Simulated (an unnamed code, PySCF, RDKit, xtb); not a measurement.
# C4H7K: a search for the lowest isomer, part 3 of 3

Task: start from the formula C4H7K, draw up candidate structures, narrow them down in stages, and characterise the one that lies lowest at 298.15 K.

xtb, the unnamed code and PySCF; isolated molecules.

## (16) Electronic excitations (TD-PBE0/def2-SVPD)

An in-house driver calls PySCF's response routines at TD-PBE0/def2-SVPD; it has no typed input.

Log:

```text
coarse grid: 11096 points
cycle   1  E = -755.8673661631  dE =  2.603e-01  |g| = 5.538e-01  |ddm| = 4.571e+00
cycle   2  E = -755.1662693054  dE =  7.011e-01  |g| = 1.173e+00  |ddm| = 3.334e+00
cycle   3  E = -755.9474182293  dE = -7.811e-01  |g| = 2.219e-01  |ddm| = 2.987e+00
cycle   4  E = -755.9608089866  dE = -1.339e-02  |g| = 1.080e-01  |ddm| = 4.207e-01
cycle   5  E = -755.9648624812  dE = -4.053e-03  |g| = 2.699e-02  |ddm| = 3.138e-01
cycle   6  E = -755.9651071254  dE = -2.446e-04  |g| = 5.387e-03  |ddm| = 1.027e-01
cycle   7  E = -755.9651123580  dE = -5.233e-06  |g| = 3.588e-03  |ddm| = 1.599e-02
cycle   8  E = -755.9651158602  dE = -3.502e-06  |g| = 9.067e-04  |ddm| = 6.593e-03
final grid: 95120 points
cycle   9  E = -755.9819377932  dE = -2.777e-05  |g| = 6.008e-03  |ddm| = 1.312e-01
cycle  10  E = -755.9819314585  dE =  6.335e-06  |g| = 7.632e-03  |ddm| = 2.392e-02
cycle  11  E = -755.9819480868  dE = -1.663e-05  |g| = 7.139e-04  |ddm| = 1.327e-02
cycle  12  E = -755.9819482096  dE = -1.228e-07  |g| = 1.750e-04  |ddm| = 1.352e-03
cycle  13  E = -755.9819482164  dE = -6.812e-09  |g| = 6.802e-05  |ddm| = 5.026e-04
cycle  14  E = -755.9819482176  dE = -1.128e-09  |g| = 2.523e-05  |ddm| = 1.386e-04
cycle  15  E = -755.9819482177  dE = -1.754e-10  |g| = 5.252e-06  |ddm| = 5.342e-05
converged SCF energy = -755.9819482177

Static polarisability (au): isotropic 79.956, principal 63.980 77.948 97.940

Singlet excitations
state   eV       nm        f      main configurations
  1   1.5442    802.9   0.01153   H->L 0.99
  2   2.7801    446.0   0.00076   H->L+1 0.98
  3   2.9147    425.4   0.04001   H->L+2 0.99
  4   3.1272    396.5   0.00194   H->L+3 0.98
  5   3.5475    349.5   0.01142   H->L+4 0.97
  6   4.3042    288.1   0.15161   H->L+5 0.95
  7   4.6276    267.9   0.00878   H->L+6 0.98
  8   4.7141    263.0   0.00597   H->L+7 0.98

Triplet excitations (Tamm-Dancoff, eV): 1.4802 2.7638 2.7812
```

The roots found:

| excited state | energy (eV) | strength |
| --- | --- | --- |
| 1 | 1.544 | 0.0115 |
| 2 | 2.780 | 0.0008 |
| 3 | 2.915 | 0.0400 |
| 4 | 3.127 | 0.0019 |
| 5 | 3.547 | 0.0114 |
| 6 | 4.304 | 0.1516 |
| 7 | 4.628 | 0.0088 |
| 8 | 4.714 | 0.0060 |

## (17) NMR shieldings (GIAO PBE0/pcSseg-1)

An in-house driver calls PySCF's response routines at GIAO PBE0/pcSseg-1; it has no typed input.

Log:

```text
coarse grid: 11096 points
cycle   1  E = -755.9614161897  dE =  2.843e-01  |g| = 5.694e-01  |ddm| = 2.986e+00
cycle   2  E = -755.2749657675  dE =  6.865e-01  |g| = 1.190e+00  |ddm| = 2.440e+00
cycle   3  E = -756.0426398158  dE = -7.677e-01  |g| = 2.353e-01  |ddm| = 2.326e+00
cycle   4  E = -756.0565255432  dE = -1.389e-02  |g| = 1.133e-01  |ddm| = 1.957e-01
cycle   5  E = -756.0610391481  dE = -4.514e-03  |g| = 2.584e-02  |ddm| = 1.657e-01
cycle   6  E = -756.0612259387  dE = -1.868e-04  |g| = 8.492e-03  |ddm| = 4.610e-02
cycle   7  E = -756.0612402863  dE = -1.435e-05  |g| = 3.141e-03  |ddm| = 8.674e-03
cycle   8  E = -756.0612425904  dE = -2.304e-06  |g| = 1.160e-03  |ddm| = 4.156e-03
final grid: 95120 points
cycle   9  E = -756.0772523586  dE = -2.228e-05  |g| = 6.947e-03  |ddm| = 2.441e-02
cycle  10  E = -756.0772436909  dE =  8.668e-06  |g| = 8.827e-03  |ddm| = 1.557e-02
cycle  11  E = -756.0772650350  dE = -2.134e-05  |g| = 9.090e-04  |ddm| = 9.360e-03
cycle  12  E = -756.0772652161  dE = -1.811e-07  |g| = 2.591e-04  |ddm| = 1.003e-03
cycle  13  E = -756.0772652317  dE = -1.565e-08  |g| = 8.652e-05  |ddm| = 3.183e-04
cycle  14  E = -756.0772652335  dE = -1.800e-09  |g| = 2.899e-05  |ddm| = 1.103e-04
cycle  15  E = -756.0772652338  dE = -2.083e-10  |g| = 5.196e-06  |ddm| = 2.916e-05
converged SCF energy = -756.0772652338

GIAO shielding tensors (ppm)
atom      isotropic    diamagn.    paramagn.     s11        s22        s33       span
  0 C      123.331     245.670    -122.339     48.116    140.220    181.656    133.540
  1 C       10.395     247.804    -237.409   -131.029     -3.551    165.765    296.794
  2 C      156.904     248.325     -91.421    131.578    153.013    186.120     54.543
  3 C      123.215     245.493    -122.278     48.022    140.092    181.530    133.508
  4 K     1211.840    1325.910    -114.070   1197.823   1209.460   1228.237     30.414
  5 H       28.007      29.844      -1.837     26.285     27.142     30.594      4.310
  6 H       28.969      30.144      -1.175     25.907     27.121     33.881      7.974
  7 H       29.552      30.971      -1.419     26.608     28.728     33.319      6.711
  8 H       28.752      31.371      -2.619     25.830     26.392     34.033      8.203
  9 H       29.543      31.120      -1.577     26.605     28.718     33.308      6.703
 10 H       28.964      29.869      -0.905     25.899     27.116     33.876      7.977
 11 H       28.004      29.648      -1.644     26.283     27.144     30.586      4.303
```

Isotropic shieldings (absolute, not shifts):

| atoms | shielding (ppm) |
| --- | --- |
| C1 | 123.3 |
| C2 | 10.4 |
| C3 | 156.9 |
| C4 | 123.2 |
| K5 | 1211.8 |
| H6 | 28.01 |
| H7 | 28.97 |
| H8 | 29.55 |
| H9 | 28.75 |
| H10 | 29.54 |
| H11 | 28.96 |
| H12 | 28.00 |

## (18) The cation at the same geometry (PBE0/def2-TZVPD)

input.yaml reads:

```yaml
crystal:
  periodic: [false, false, false]
  atoms:
    - symbol: C
      position_ang: [-0.472130, 2.055634, -1.603964]
    - symbol: C
      position_ang: [-0.995710, 1.565003, -0.398888]
    - symbol: C
      position_ang: [-0.059554, 0.753130, 0.471833]
    - symbol: C
      position_ang: [-2.274250, 1.822703, 0.116279]
    - symbol: K
      position_ang: [-1.065634, 4.344984, -0.097150]
    - symbol: H
      position_ang: [-1.165001, 2.388603, -2.390955]
    - symbol: H
      position_ang: [0.500697, 1.699774, -1.955542]
    - symbol: H
      position_ang: [-0.296323, 0.857513, 1.542475]
    - symbol: H
      position_ang: [-0.155073, -0.316090, 0.220693]
    - symbol: H
      position_ang: [0.994950, 1.030085, 0.314863]
    - symbol: H
      position_ang: [-2.611205, 1.298563, 1.015347]
    - symbol: H
      position_ang: [-3.072204, 2.143347, -0.569824]
basis:
  gaussian:
    orbitals: def2-TZVPD
magnetization:
  spin_polarized: true
  initial_magnetization: 1
hamiltonian:
  xc: {name: PBE0}
total_charge: 1
```

Command:

```
$ dft run input.yaml --threads 2 --pin off --max-ram 4350MiB --events-out events.jsonl --progress --plain --runs-dir runs
```

Log, cut to the lines that bear on the results:

```text
Warning: RAYON_NUM_THREADS=2 ignored (pool sized by the plan → 2); use --threads N
[... 2 set-up lines as earlier in the session ...]
[...]
1428 factors; their error is unknown
[...]
mean field -20572.35827839 eV, -756.0202222857 hartree, gradient 7.9e-6 eV, S^2 0.794920; 0 other end points of the search recorded, 0 dependent functions left out
reference -20572.35831982 eV, -756.0202238081 hartree; 25, 24 occupied and 222, 223 virtual orbitals, 1428 factors
Total energy: -20572.35831982 eV, -756.0202238081 hartree
```

Wall time 14 s (2 threads of Arm Neoverse V2, shared host); peak memory 0.87 GiB.

Difference from the parent: 5.39 eV.

## (19) The anion at the same geometry (PBE0/def2-TZVPD)

input.yaml reads:

```yaml
crystal:
  periodic: [false, false, false]
  atoms:
    - {symbol: C, position_ang: [-0.472130, 2.055634, -1.603964]}
    - {symbol: C, position_ang: [-0.995710, 1.565003, -0.398888]}
    - {symbol: C, position_ang: [-0.059554, 0.753130, 0.471833]}
    - {symbol: C, position_ang: [-2.274250, 1.822703, 0.116279]}
    - {symbol: K, position_ang: [-1.065634, 4.344984, -0.097150]}
    - {symbol: H, position_ang: [-1.165001, 2.388603, -2.390955]}
    - {symbol: H, position_ang: [0.500697, 1.699774, -1.955542]}
    - {symbol: H, position_ang: [-0.296323, 0.857513, 1.542475]}
    - {symbol: H, position_ang: [-0.155073, -0.316090, 0.220693]}
    - {symbol: H, position_ang: [0.994950, 1.030085, 0.314863]}
    - {symbol: H, position_ang: [-2.611205, 1.298563, 1.015347]}
    - {symbol: H, position_ang: [-3.072204, 2.143347, -0.569824]}
basis:
  gaussian: {orbitals: def2-TZVPD}
scf: {lower_state_search: off}
magnetization: {spin_polarized: true, initial_magnetization: 1}
total_charge: -1
hamiltonian: {xc: {name: PBE0}}
```

Command:

```
$ dft run input.yaml --threads 2 --pin off --max-ram 4350MiB --events-out events.jsonl --progress --plain --runs-dir runs
```

Log, cut to the lines that bear on the results:

```text
Warning: RAYON_NUM_THREADS=2 ignored (pool sized by the plan → 2); use --threads N
[... 2 set-up lines as earlier in the session ...]
[...]
1428 factors; their error is unknown
[...]
mean field -20578.14389636 eV, -756.2328398243 hartree, gradient 2.5e-6 eV, S^2 0.750183; 0 other end points of the search recorded, 0 dependent functions left out
reference -20578.14396543 eV, -756.2328423626 hartree; 26, 25 occupied and 221, 222 virtual orbitals, 1428 factors
Total energy: -20578.14396543 eV, -756.2328423626 hartree
Checks for a lower state left out: stability, starts, cluster_reference, orbital_swaps, neighbouring_geometries, increment
```

Run time: 11 s. Hardware: 2 threads of Arm Neoverse V2, shared host; peak memory 0.8 GiB.

Parent less the species with the added electron: 0.40 eV.

## (20) The triplet at the same geometry (PBE0/def2-TZVPD)

Edit input.yaml of step 19 so:

```diff
@@ -16,6 +16,8 @@
 basis:
-  gaussian: {orbitals: def2-TZVPD}
-scf: {lower_state_search: off}
-magnetization: {spin_polarized: true, initial_magnetization: 1}
-total_charge: -1
-hamiltonian: {xc: {name: PBE0}}
+  gaussian:
+    orbitals: def2-TZVPD
+magnetization:
+  spin_polarized: true
+  initial_magnetization: 2
+hamiltonian:
+  xc: pbe0
```

Command:

```
$ dft run input.yaml --threads 2 --pin off --max-ram 4350MiB --events-out events.jsonl --progress --plain --runs-dir runs
```

Log, cut to the lines that bear on the results:

```text
Warning: RAYON_NUM_THREADS=2 ignored (pool sized by the plan → 2); use --threads N
[... 2 set-up lines as earlier in the session ...]
[...]
1428 factors; their error is unknown
[...]
mean field -20576.02423647 eV, -756.1549437601 hartree, gradient 1.9e-5 eV, S^2 2.036071; 5 other end points of the search recorded, 0 dependent functions left out
reference -20576.02431360 eV, -756.1549465945 hartree; 26, 24 occupied and 221, 223 virtual orbitals, 1428 factors
Total energy: -20576.02431360 eV, -756.1549465945 hartree
```

It took 23 s on 2 threads of Arm Neoverse V2, shared host; peak memory 0.89 GiB.

It lies 1.72 eV above the singlet.

## (21) Outcome

This closing draws on all 3 parts.

```
                                                       quantity                                                                                 value
                                         lowest structure found                                              [CH3][C]12[CH2][K]1[CH2]2 ‡, singlet, Cs
                                                  next finalist                   [H]1[CH2][CH]2[CH]3[CH2][K]123 ‡, singlet, 1.5 kcal/mol higher in G
                      share at equilibrium, among the finalists                                                                                92.5 %
                                                         funnel  112 starts, 83 minima at GFN2-xTB, 20 screening runs, 3 rescued, 6 relaxed, 3 ranked
harmonic wavenumbers, lowest and highest (PBE0-D3(BJ)/def2-SVP)                                                                      99 and 3219 cm⁻¹
                            rotational constants, same geometry                                                         0.1894, 0.07028, 0.06606 cm⁻¹
                                dipole moment (PBE0/def2-TZVPD)                                                                                7.82 D
                                  HOMO energy (PBE0/def2-TZVPD)                                                                              -3.62 eV
                                  LUMO energy (PBE0/def2-TZVPD)                                                                              -1.07 eV
                                HOMO–LUMO gap (PBE0/def2-TZVPD)                                                                               2.55 eV
                          lowest excitation (TD-PBE0/def2-SVPD)                                                                   1.54 eV (f = 0.012)
                   strongest of the states computed, same level                                                                   4.30 eV (f = 0.152)
            lowest triplet excitation, same level, Tamm-Dancoff                                                                               1.48 eV
                                     vertical ionisation energy                                                                               5.39 eV
                                     vertical electron affinity                                                                               0.40 eV
                                  vertical triplet less singlet                                                                              +1.72 eV
```

**Reading.** The lowest structure found is `[CH3][C]12[CH2][K]1[CH2]2` ‡. Its margin of 1.5 kcal/mol is inside the likely error of CCSD(T)/def2-SVP + MP2/def2-TZVPP - MP2/def2-SVP with harmonic terms (about 1.5 kcal/mol), so the order of the first two is not settled. r2SCAN-D4/def2-SVP, PBE0-D3(BJ)/def2-SVP, HF/def2-SVP and MP2/def2-SVP already put its bonding pattern lowest among the structures in one piece. 17 minima inside the window were never screened. The search is not exhaustive (a finite list of starts, one conformer a finalist), so a lower isomer can't be ruled out. Patterns outside the rules of the enumeration were met only by chance. Bonds to the alkali or alkaline-earth atom are largely ionic, and its place along soft bends is ill-defined.

‡ marks the bonded skeleton alone, with all bonds drawn single: no Lewis structure was assigned that passes a check against the bond lengths.
